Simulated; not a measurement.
**BiAs: response to a displaced atom**

Aim: deform BiAs (atom 1 (Bi) moved by (0.141, 0.141, 0.000) Å) and compute stress, forces and field gradients with LAPW, PAW and all-electron datasets made for the crystal.

Program: an electronic-structure code. Level of theory: DFT PBE, scalar-relativistic. These are calculated values, not measurements.

1 further run of the same task is left out (set aside as unsound or not needed).

### 1 Starting point

It takes space group F-43m (No. 216, cubic). The conventional cell has a = 6.706 Å, b = 6.706 Å, c = 6.706 Å, α = 90.00°, β = 90.00°, γ = 90.00°. Bi (site symmetry -43m) is surrounded by 4 As at 2.90 Å. As (site symmetry -43m) has 4 Bi at 2.90 Å as nearest neighbours.

Coordinates:

```
Bi As
1.0
     0.00000    3.35285    3.35285
     3.35285    0.00000    3.35285
     3.35285    3.35285    0.00000
Bi As
1 1
Direct
  0.00000 0.00000 0.00000
  0.25000 0.25000 0.25000
```

Atoms are numbered in the order of the input: Bi1, As2.

### 2 After the deformation

Space group F-43m before, Cm after.

### 3 LAPW, all electrons

The input, input.yaml:

```yaml
crystal:
  lattice:
    - [0.0, 3.3528526672, 3.3528526672]
    - [3.3528526672, 0.0, 3.3528526672]
    - [3.3528526672, 3.3528526672, 0.0]
  atoms:
    - { symbol: Bi, position: [0.0, 0.0, 0.0421793064] }
    - { symbol: As, position: [0.25, 0.25, 0.25] }
kpoints:
  mp_grid: { grid: [10, 10, 10] }
scf:
  occupations: { method: fermi_dirac, width: 0.03 }
hamiltonian:
  xc: pbe
  pseudopotentials: { kind: all_electron, lapw: { basis_error: 0.001 } }
output:
  forces: true
  stress: true
  eigenvalues: true
```

Launch:

```bash
$ dft run input.yaml --threads 1 --pin off --max-ram 2048MiB --backend cpu --events-out ev --progress --plain --runs-dir out
```

The program printed (excerpt; [...] marks lines left out):

```text
LAPW: plane waves up to 8.184 Å⁻¹, error target 1.0e-3 eV per atom; small_component_spin mean_spin; As in spheres of 1.315 Å, 23 of its electrons in bands, Dirac shells []; Bi in spheres of 1.428 Å, 37 of its electrons in bands, Dirac shells []
[...]
Pseudopotentials: kind: all_electron
Pseudopotential: Bi, LAPW, valence charge 37, Koelling and Harmon's equation, gaussian nucleus
Pseudopotential: As, LAPW, valence charge 23, Koelling and Harmon's equation, gaussian nucleus
Functional definition: PBE
[...]
Crystal: 2 atoms, lattice volume = 75.383 Å³
Basis set: ecut = 255.19369093093454 eV, 725 PW (Γ), exchange–correlation at level 2
Bands: 36, of which v1, the nominal top of the filled ones, is band 30 counted from 1 (29 counted from 0)
Symmetry: 2 space group operations
Space group: Cm (ITA 8), of the structure as read, at distance tolerance 4.2e-5 Å
k-points: 282 of 1000 (time reversal used)
[...]
SCF iter   1: F=—  HF=-647229.626783 eV  |F-HF|=—  |Δ(HF+E_count)|=         —  Δρ=2.28e-2  dr2=1.02e0  ethr=1.69e-3  ⟨swp⟩=2.0  Hψ=62924  notcnv=0
[...]
the basis was enlarged: its passes take 41.0 KiB over the memory plan, 1 of 1 planned eigensolver slots
[...]
SCF iter   8: F=-647229.402519 eV  HF=-647229.402519 eV  |F-HF|=2.91e-9  |Δ(HF+E_count)|=   4.33e-8  Δρ=3.29e-6  dr2=1.70e-8  ethr=1.20e-9  ⟨swp⟩=2.8  Hψ=29724  notcnv=0
[...]
SCF converged after 8 iterations
Free energy (F): -647229.402519 eV
[...]
E sigma→0 (E₀):  -647229.400934 eV
Entropy (-TS):   -0.003170 eV (-1.585 meV/atom)
Fermi energy:    8.427595 eV
[...]
--- Forces (eV/Å), atoms counted from 1 ---
  atom   1  Bi    -0.60713448    -0.60713448    -0.18527800
  atom   2  As     0.60711618     0.60711618     0.18527379
[...]
--- Stress (GPa, compression-positive) ---
        0.432989       0.041106       1.903895
        0.041106       0.432989       1.903895
        1.903895       1.903895       0.356180
  P = ⅓ Tr σ = 0.4074 GPa (4.074 kbar)
--- Band table (eV; the first three rows and the last of 282) ---
[...]
```

It took 4.4 min on 1 thread of Arm Neoverse V1, shared host; peak memory 1.1 GiB.

Result: pressure 0.41 GPa; no gap; largest force 0.878 eV/Å.

### 4 Frozen-core PAW

Edit input.yaml of step 3 so:

```diff
@@ -14,3 +14,3 @@
   xc: pbe
-  pseudopotentials: { kind: all_electron, lapw: { basis_error: 0.001 } }
+  pseudopotentials: { kind: paw }
 output:
@@ -19 +19,6 @@
   eigenvalues: true
+  efg: { contact_densities: true }
+  write_density: true
+  write_potential: true
+  elf: true
+  volumetric_format: npy
```

Launch:

```bash
$ dft run input.yaml --threads 1 --pin off --max-ram 2048MiB --backend cpu --events-out ev --progress --plain --runs-dir out
```

The program printed (excerpt; [...] marks lines left out):

```text
Bi: output.efg is read without spin–orbit coupling, which moves field gradients at and beside such atoms by some per cent and up to a factor of two; PAW files take it under magnetization.noncollinear and magnetization.spin_orbit
[...]
Pseudopotentials: kind: paw
Pseudopotential: Bi, paw, valence charge 15, recommended cutoff 420 eV (normal)
Pseudopotential: As, paw, valence charge 15, recommended cutoff 420 eV (normal)
Functional definition: PBE
[...]
Crystal: 2 atoms, lattice volume = 75.383 Å³
Basis set: ecut = 420 eV, 1459 PW (Γ), exchange–correlation on 64×64×64 points (8 copies of the dense FFT grid, shifted against one another)
Bands: 19, of which v1, the nominal top of the filled ones, is band 15 counted from 1 (14 counted from 0)
Symmetry: 2 space group operations
Space group: Cm (ITA 8), of the structure as read, at distance tolerance 4.2e-5 Å
[...]
  atom   1  Bi    -0.60686981    -0.60686981    -0.18523651
  atom   2  As     0.60689328     0.60689328     0.18523824
[...]
--- Stress (GPa, compression-positive) ---
        0.421000       0.041157       1.902332
        0.041157       0.421000       1.902332
        1.902332       1.902332       0.343773
  P = ⅓ Tr σ = 0.3953 GPa (3.953 kbar)
--- PAW observables at the nuclei: V_zz in 10²¹ V/m², potentials from the cell's mean, atoms counted from 1 ---
  atom   1  Bi V_zz =    -9.516353   η = 0.6162   by run symmetry: allowed
            electrostatic potential = -17825.553059 V   contact ρ = 17906507.344575 e/Å³
  atom   2  As V_zz =    -0.861452   η = 0.1056   by run symmetry: allowed
            electrostatic potential = -4513.234795 V   contact ρ = 235521.329930 e/Å³
--- Band table (eV; the first three rows and the last of 282) ---
  k-point 0: bands = ["-28.9342", "-28.9296", "-28.9202", "-28.9151", "-28.9135", "-16.4690", "-16.4557", "-16.4543", "-16.4424", "-16.4373", "-6.3640", "-0.4511", "4.3370", "4.9919", "5.5634", "6.9431", "7.3781", "8.0437", "10.4579"]
[...]
```

It took 75 s on 1 thread of Arm Neoverse V1, shared host; peak memory 0.68 GiB.

In short: pressure 0.40 GPa; no gap; largest force 0.878 eV/Å; Vzz Bi1 -9.52 (η = 0.62), As2 -0.86 (η = 0.11) (10²¹ V/m²).

The fields are shown in the conventional cell of this run's space group, carried over from its grid by interpolation.

Density in a lattice plane of the grid's cell (edges 8.21 and 4.74 Å, at 0.500 of the third edge), which holds Bi and As.

Ten even steps from ' ' (0.01 e/Å³) to '@' (31.50 e/Å³):
```
                    ..::::..                    
                    ......          --==..      
                                  ==@@==        
                                ..==--          
                                                
                                                
                                                
                                                
                                                
                                                
                        ......                  
                      ..::::..                  
```
Columns run along the first of these edges and rows up along the second, over one cell in 24 and 12 even steps from the bottom left corner. Atoms in the plane (fractional): Bi at (0.50, 0.96), As at (0.75, 0.75).

ELF in the same plane.

Values, 6 rows by 12 columns:
```
0.18 0.03 0.03 0.18 0.41 0.28 0.27 0.39 0.67 0.29 0.48 0.63
0.03 0.02 0.05 0.23 0.42 0.44 0.36 0.61 0.47 0.29 0.64 0.32
0.01 0.02 0.04 0.12 0.22 0.17 0.32 0.66 0.70 0.65 0.28 0.03
0.03 0.02 0.02 0.02 0.02 0.07 0.26 0.42 0.41 0.23 0.06 0.03
0.19 0.06 0.02 0.01 0.06 0.35 0.45 0.43 0.40 0.25 0.32 0.38
0.32 0.06 0.02 0.05 0.35 0.45 0.17 0.27 0.37 0.62 0.66 0.65
```
Columns run along the first of these edges and rows up along the second, over one cell in 12 and 6 even steps from the bottom left corner. Atoms in the plane (fractional): Bi at (0.50, 0.96), As at (0.75, 0.75).

Both are smooth fields of the valence electrons: close to the nuclei they are not physical.

Outside the cores ELF peaks at 0.70 in the shell around As, 1.0 Å from As.

### 5 All-electron PAW on datasets made for the crystal

Edit input.yaml of step 4 so:

```diff
@@ -14,3 +14,3 @@
   xc: pbe
-  pseudopotentials: { kind: paw }
+  pseudopotentials: { kind: all_electron, datasets: crystal }
 output:
@@ -20,5 +20 @@
   efg: { contact_densities: true }
-  write_density: true
-  write_potential: true
-  elf: true
-  volumetric_format: npy
```

Launch:

```bash
$ dft run input.yaml --threads 1 --pin off --max-ram 2048MiB --backend cpu --events-out ev --progress --plain --runs-dir out
```

The program printed (excerpt; [...] marks lines left out):

```text
[...]
Bi: output.efg is read without spin–orbit coupling, which moves field gradients at and beside such atoms by some per cent and up to a factor of two; PAW files take it under magnetization.noncollinear and magnetization.spin_orbit
[...]
Pseudopotentials: kind: all_electron
Pseudopotential: Bi, paw, valence charge 15, recommended cutoff 240 eV (normal), Koelling and Harmon's equation, gaussian nucleus
Pseudopotential: As, paw, valence charge 15, recommended cutoff 240 eV (normal), Koelling and Harmon's equation, gaussian nucleus
Functional definition: PBE
[...]
Crystal: 2 atoms, lattice volume = 75.383 Å³
Basis set: ecut = 240 eV, 609 PW (Γ), exchange–correlation on 48×48×48 points (8 copies of the dense FFT grid, shifted against one another)
Bands: 14, of which v1, the nominal top of the filled ones, is band 10 counted from 1 (9 counted from 0)
Symmetry: 2 space group operations
[...]
  atom   1  Bi    -0.60737306    -0.60737306    -0.18539525
  atom   2  As     0.60737742     0.60737742     0.18540227
[...]
--- Stress (GPa, compression-positive) ---
        0.431619       0.041192       1.904742
        0.041192       0.431619       1.904742
        1.904742       1.904742       0.354797
  P = ⅓ Tr σ = 0.4060 GPa (4.060 kbar)
  It holds what live shells' own plane waves past their cutoff add
--- PAW observables at the nuclei: V_zz in 10²¹ V/m², potentials from the cell's mean, atoms counted from 1 ---
  atom   1  Bi V_zz =    -9.663685   η = 0.6215   by run symmetry: allowed
            electrostatic potential = -17825.482189 V   contact ρ = 17894009.536611 e/Å³
  atom   2  As V_zz =    -0.852936   η = 0.1228   by run symmetry: allowed
            electrostatic potential = -4513.196905 V   contact ρ = 235592.662528 e/Å³
--- Band table (eV; the first three rows and the last of 282) ---
  k-point 0: bands = ["-14.5851", "-14.5712", "-14.5689", "-14.5574", "-14.5529", "-4.4772", "1.4354", "6.2234", "6.8781", "7.4496", "8.8292", "9.2643"]
[...]
```

It took 53 s on 1 thread of Arm Neoverse V1, shared host; peak memory 1.1 GiB.

In short: pressure 0.41 GPa; no gap; largest force 0.879 eV/Å; Vzz Bi1 -9.66 (η = 0.62), As2 -0.85 (η = 0.12) (10²¹ V/m²).

### 6 Stress and forces compared

Stress (GPa, compression positive):

| method | xx | yy | zz | yz | xz | xy |
| --- | --- | --- | --- | --- | --- | --- |
| LAPW | 0.43 | 0.43 | 0.36 | 1.90 | 1.90 | 0.04 |
| PAW | 0.42 | 0.42 | 0.34 | 1.90 | 1.90 | 0.04 |
| crystal datasets | 0.43 | 0.43 | 0.35 | 1.90 | 1.90 | 0.04 |

Forces (eV/Å):

| atom | LAPW x | LAPW y | LAPW z | PAW x | PAW y | PAW z | crystal datasets x | crystal datasets y | crystal datasets z |
| --- | --- | --- | --- | --- | --- | --- | --- | --- | --- |
| Bi1 | -0.607 | -0.607 | -0.185 | -0.607 | -0.607 | -0.185 | -0.607 | -0.607 | -0.185 |
| As2 | 0.607 | 0.607 | 0.185 | 0.607 | 0.607 | 0.185 | 0.607 | 0.607 | 0.185 |

| method | pressure (GPa) | largest force (eV/Å) | Vzz Bi1 (10²¹ V/m²) | Vzz As2 (10²¹ V/m²) | SCF cycles, all passes | time |
| --- | --- | --- | --- | --- | --- | --- |
| LAPW | 0.41 | 0.878 | – | – | 8 | 4.4 min |
| PAW | 0.40 | 0.878 | -9.52 | -0.86 | 8 | 75 s |
| crystal datasets | 0.41 | 0.879 | -9.66 | -0.85 | 9 | 53 s |

### 7 Summary of results

```
                                 quantity                                           value
                                 pressure  LAPW 0.41, PAW 0.40, crystal datasets 0.41 GPa
largest shear or deviatoric stress (LAPW)                                        1.90 GPa
              force on Bi1 along the move                                     -0.859 eV/Å
```

**Reading.** Bi1 feels a force against its move, a stiffness of 4.29 eV/Å² with all periodic images moving together. No run of the undeformed cell stands beside it, so the pressure holds what the given cell had before the change. PAW: stress within 0.01 GPa of LAPW, forces within 1 meV/Å. Crystal datasets: stress within 0.01 GPa of LAPW, forces within 1 meV/Å. Spin-orbit coupling is left out, though the cell holds Bi; in elements this heavy it can shift bands and gaps by tenths of an eV.
